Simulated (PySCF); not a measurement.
# OsBr₆ (-2): ligand-field states, part 3 of 3

PySCF 2.14.0. Atoms count from 0. The steps go on from the part before.

## 8. Ligand-field states: state-averaged CASSCF (bond length × 1.09) in water

What the job is given:

```
{"job": {"kind": "lf", "basis": {"metal": "x2c-TZVPall", "ligand": "x2c-SVPall"}, "nevpt": true, "solvent": "water", "reuse": true}, "charge": -2, "metal": "Os", "open_shell": "d4"}
Os     0.000000     0.000000     0.000000
Br     0.000000     0.000000     2.714100
Br     0.000000     0.000000    -2.714100
Br     2.714100     0.000000     0.000000
Br    -2.714100     0.000000     0.000000
Br     0.000000     2.714100     0.000000
Br    -0.000000    -2.714100     0.000000
```

With the program's defaults for keys left out, this is: state-averaged CASSCF of the metal d shell, SC-NEVPT2 on the averaged canonical orbitals, state-interaction spin-orbit coupling.

Standard output:

```text
basis functions 273, electrons 288, active (4e, 5o)
start from the orbitals of the previous structure
stage 1: DIIS on the effective Fock matrix, level shift 0.30
cycle   1  E = -32875.7345299852  dE = -3.288e+04  max|g| = 3.575e+01
cycle   2  E = -32876.6876477618  dE = -9.531e-01  max|g| = 2.139e-01
cycle   3  E = -32876.7235201698  dE = -3.587e-02  max|g| = 5.740e-02
cycle   4  E = -32876.7270575946  dE = -3.537e-03  max|g| = 5.597e-02
cycle   5  E = -32876.7298287799  dE = -2.771e-03  max|g| = 3.143e-02
cycle   6  E = -32876.7305982296  dE = -7.694e-04  max|g| = 1.435e-02
cycle   7  E = -32876.7307150110  dE = -1.168e-04  max|g| = 1.129e-02
cycle   8  E = -32876.7309103349  dE = -1.953e-04  max|g| = 5.407e-03
cycle   9  E = -32876.7309584438  dE = -4.811e-05  max|g| = 2.130e-03
cycle  10  E = -32876.7309682880  dE = -9.844e-06  max|g| = 1.048e-03
cycle  11  E = -32876.7309704311  dE = -2.143e-06  max|g| = 1.011e-03
cycle  12  E = -32876.7309713752  dE = -9.441e-07  max|g| = 8.851e-04
cycle  13  E = -32876.7309717509  dE = -3.757e-07  max|g| = 8.186e-04
cycle  14  E = -32876.7309721309  dE = -3.800e-07  max|g| = 7.023e-04
cycle  15  E = -32876.7309723468  dE = -2.158e-07  max|g| = 6.265e-04
cycle  16  E = -32876.7309725253  dE = -1.786e-07  max|g| = 5.468e-04
cycle  17  E = -32876.7309728162  dE = -2.909e-07  max|g| = 3.761e-04
cycle  18  E = -32876.7309727856  dE =  3.057e-08  max|g| = 4.080e-04
cycle  19  E = -32876.7309728463  dE = -6.067e-08  max|g| = 3.666e-04
cycle  20  E = -32876.7309728401  dE =  6.243e-09  max|g| = 3.727e-04
cycle  21  E = -32876.7309727997  dE =  4.032e-08  max|g| = 3.973e-04
cycle  22  E = -32876.7309727234  dE =  7.635e-08  max|g| = 4.243e-04
cycle  23  E = -32876.7309725444  dE =  1.790e-07  max|g| = 4.552e-04
cycle  24  E = -32876.7309720677  dE =  4.767e-07  max|g| = 4.927e-04
cycle  25  E = -32876.7309706572  dE =  1.411e-06  max|g| = 7.895e-04
cycle  26  E = -32876.7309664375  dE =  4.220e-06  max|g| = 1.392e-03
stage 2: quasi-Newton rotations from the point of smallest gradient
cycle  29  E = -32876.7309730102  dE = -1.639e-07  max|g| = 1.713e-04
cycle  30  E = -32876.7309730933  dE = -8.305e-08  max|g| = 4.690e-05
cycle  31  E = -32876.7309731042  dE = -1.094e-08  max|g| = 2.860e-05
cycle  32  E = -32876.7309731053  dE = -1.113e-09  max|g| = 7.476e-06
converged average energy = -32876.7309731053

 mult deg   label        CASSCF/cm-1   NEVPT2/cm-1
   3   3   3T1g                0.0           0.0
   1   3   1T2g             7870.5        8003.2
   1   2   1Eg              8838.5        8815.4
   5   2   5Eg              1209.7       11738.0
   1   1   1A1g            15706.7       18495.0
   3   2   3Eg             12418.6       21761.8
   3   3   3T1g            15798.4       25368.1
   3   3   3T2g            16379.5       25871.1
   3   1   3A1g            17165.6       26260.0
   3   1   3A2g            17760.8       26992.5
   3   2   3Eg             18514.2       27262.9
   1   3   1T2g            20730.3       29879.3
   1   1   1A2g            20739.1       29989.2
   1   2   1Eg             23566.8       31204.1
   1   3   1T1g            22405.3       31351.5
   1   1   1A1g            31958.3       34920.7
   3   3   3T2g            27792.6       35641.0
   3   3   3T1g            27069.5       36033.7
   5   3   5T2g            22602.5       38644.7
   1   3   1T1g            33419.6       40132.3
   1   3   1T2g            34568.6       41304.4
   3   3   3T1g            33276.3       46876.9
   3   3   3T2g            34196.6       47331.2
   3   3   3T2g            37079.3       49138.3
   3   3   3T1g            40623.2       51408.5
   3   2   3Eg             38265.1       51602.9
   1   3   1T2g            38675.1       51804.4
   1   2   1Eg             40247.3       53167.0
   1   1   1A1g            41550.4       53886.2
   1   3   1T2g            44932.9       55265.1
   3   3   3T1g            47206.4       56092.0
   1   1   1A2g            46478.9       56987.9
   1   3   1T1g            47076.1       57044.2
   3   1   3A2g            53252.0       62214.2
   1   2   1Eg             53997.5       62296.2
   1   3   1T2g            59500.7       64782.0
   3   3   3T1g            59826.1       70060.0
   1   2   1Eg             67618.3       71414.5
   3   3   3T2g            64310.8       73296.8
   1   3   1T1g            62942.6       73508.7
   1   1   1A1g            72668.4       76491.7
   1   3   1T2g            72367.4       77484.4
   1   1   1A1g            93177.7       90954.7

spin-orbit levels / cm-1
      0.00  x1  3T1g 0.85 1A1g 0.06 5Eg 0.06
   3399.67  x3  3T1g 0.92 5Eg 0.06
   5947.81  x3  3T1g 0.82 1T2g 0.13
   6172.73  x2  3T1g 0.86 1Eg 0.07 5Eg 0.04
  14169.66  x3  1T2g 0.79 3T1g 0.13
  14676.99  x2  1Eg 0.85 3T1g 0.06 3T2g 0.04
  17283.11  x1  5Eg 0.96
  17457.63  x1  5Eg 0.91 3T1g 0.03
  17457.65  x2  5Eg 0.91 3T1g 0.03
  17660.09  x2  5Eg 0.86 3T1g 0.06
  17673.80  x2  5Eg 0.88 3T1g 0.06
  17673.81  x1  5Eg 0.88 3T1g 0.06
  17761.39  x1  5Eg 0.86 3T1g 0.07
  24130.39  x1  1A1g 0.68 3T1g 0.13 3T1g 0.08
  26108.81  x3  3Eg 0.72 3T1g 0.08 3T2g 0.06
  27247.25  x3  3Eg 0.89
  29254.57  x3  3T1g 0.64 3Eg 0.11 3A1g 0.11
  29358.87  x1  3T1g 0.72 1A1g 0.20 5Eg 0.03
  30113.95  x2  3T2g 0.73 3T1g 0.07 3T1g 0.06
  30445.80  x3  3T2g 0.78 3Eg 0.08 5T2g 0.04
  31272.38  x3  3Eg 0.43 3T2g 0.28 1T2g 0.08
  31640.66  x3  3A2g 0.48 3T1g 0.20 3T2g 0.19
  32141.00  x3  3A1g 0.77 3T1g 0.12 3Eg 0.03
  32287.38  x3  3A2g 0.37 3T1g 0.30 3T2g 0.07
  32588.89  x2  3T1g 0.85 3T2g 0.07 1Eg 0.04
  33213.37  x3  3Eg 0.86 3T2g 0.05
  33294.56  x1  3T2g 0.78 1A2g 0.18 3T2g 0.03
  33708.72  x3  3Eg 0.36 3T1g 0.32 3T2g 0.25
```

Wall time 4.7 min (1 thread of Arm Neoverse N1, shared host); peak memory 0.64 GiB.

Warnings kept with the result: strongly covalent, metal-shell active space is small for this complex.

From this job:

| quantity | value |
| --- | --- |
| spin-orbit constant ζ | 2882 cm⁻¹ |

Powder susceptibility:

| T (K) | χT (cm³ K/mol) | μ(eff) |
| --- | --- | --- |
| 2 | 0.002 | 0.11 |
| 20 | 0.015 | 0.35 |
| 100 | 0.076 | 0.78 |
| 300 | 0.229 | 1.35 |

## 9. The runs side by side

From the NEVPT2 states (cm⁻¹; the spread is that of the fitted one-electron ligand-field levels):

| step | setting | ground state | next state | orbital spread | Racah B | ζ | μ(eff), 300 K |
| --- | --- | --- | --- | --- | --- | --- | --- |
| 6 | bond length × 1.02 | 3T1g | 1T2g at 7438 | 26282 | 474 | 2813 | 1.36 |
| 7 | bond length × 1.05 | 3T1g | 1T2g at 7691 | 23849 | 490 | 2850 | 1.35 |
| 8 | bond length × 1.09 | 3T1g | 1T2g at 8003 | 21121 | 507 | 2882 | 1.35 |

## 10. Results

The summary covers parts 1 to 3.

| quantity | value |
| --- | --- |
| spin-orbit constant ζ (step 6, state-averaged CASSCF (bond length × 1.02) in water) | 2813 cm⁻¹ |
| ground multiplicity, μ(eff) at 300 K (step 6, 6 donors at 2.54 Å) | 3, 1.36 μB |
| ground multiplicity, μ(eff) at 300 K (step 7, 6 donors at 2.61 Å) | 3, 1.35 μB |
| ground multiplicity, μ(eff) at 300 K (step 8, 6 donors at 2.71 Å) | 3, 1.35 μB |

**Reading.** Steps 2, 3, 4, 5 are set aside: its active space failed the test for the metal's shell. The spread of the ligand-field levels runs from 21121 cm⁻¹ (bond length × 1.09) to 26282 cm⁻¹ (bond length × 1.02); μ(eff) at 300 K: 1.35 to 1.36 μB. The bonding is strongly covalent, and an active space of the metal's shell alone is small for it, so these values are rough.
